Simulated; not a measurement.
## C3H7NSi, SMILES NC1=C[SiH2]C1: energies of removing a hydrogen

Computed with an electronic-structure code, Python API.

The script, `run_bde.py`:
```python
"""X-H bond energies of C3H7NSi without relaxation."""

import dft

BASIS_SET = "STO-3G"
FUNCTIONAL = "CAM-B3LYP"


def energy(molecule, charge=0, unpaired=0):
    calc = molecule.calculation().basis(gaussian=BASIS_SET).functional(FUNCTIONAL)
    if charge:
        calc = calc.charge(charge)
    if unpaired:
        calc = calc.spin("collinear", total=unpaired)
    return calc.run(threads=1).report["free_energy_ev"]

def without(molecule, index):
    rest = dft.Crystal.molecule()
    for i, site in enumerate(molecule.cartesian_sites):
        if i != index:
            rest = rest.atom(site.symbol, site.position_ang)
    return rest


def main() -> None:
    geometry_ang = [
        ("N", [-1.7934, -0.6559, -0.5183]),
        ("C", [-0.6899, -0.2409, -0.0623]),
        ("C", [-0.1794, -0.1232, 1.1649]),
        ("Si", [1.5943, 0.4944, 0.6651]),
        ("C", [0.5492, 0.233, -0.9272]),
        ("H", [-2.0708, -0.6156, -1.5216]),
        ("H", [-2.5831, -0.9105, 0.068]),
        ("H", [-0.5302, -0.3125, 2.1522]),
        ("H", [1.7905, 1.9098, 1.1014]),
        ("H", [2.6158, -0.4906, 0.9408]),
        ("H", [0.9622, -0.5113, -1.5621]),
        ("H", [0.4118, 1.1681, -1.4668]),
    ]
    geometry = dft.Crystal.molecule()
    for symbol, xyz in geometry_ang:
        geometry = geometry.atom(symbol, xyz)

    whole = energy(geometry, 0)
    hydrogen = energy(dft.Crystal.molecule().atom("H", (0, 0, 0)), 0, 1)
    print(f"E(molecule) = {whole:.5f} eV, E(H) = {hydrogen:.5f} eV")
    for index in [6, 7, 9]:
        radical = energy(without(geometry, index), 0, 1)
        print(f"H{index}: homolysis {(radical + hydrogen - whole):.3f} eV")


if __name__ == "__main__":
    main()
```

Output of `python run_bde.py`:
```text
E(molecule) = -12437.09105 eV, E(H) = -12.58794 eV
H6: homolysis 4.812 eV
H7: homolysis 6.212 eV
H9: homolysis 5.298 eV
```

What to keep in mind:
- These settings explore the input space; basis and method may be short of convergence.
- The geometry is a force-field or estimated start, not a minimum of this method, and the basis set is short of its limit. All parts are taken at fixed geometry, without zero-point energy.
- The expectation value of S² is noticeably off S(S+1) in at least one run, so that state is spin-contaminated.
- It ran for 10 s on 1 thread of Arm Neoverse V1, with other jobs on the host, peak memory 0.2 GiB.
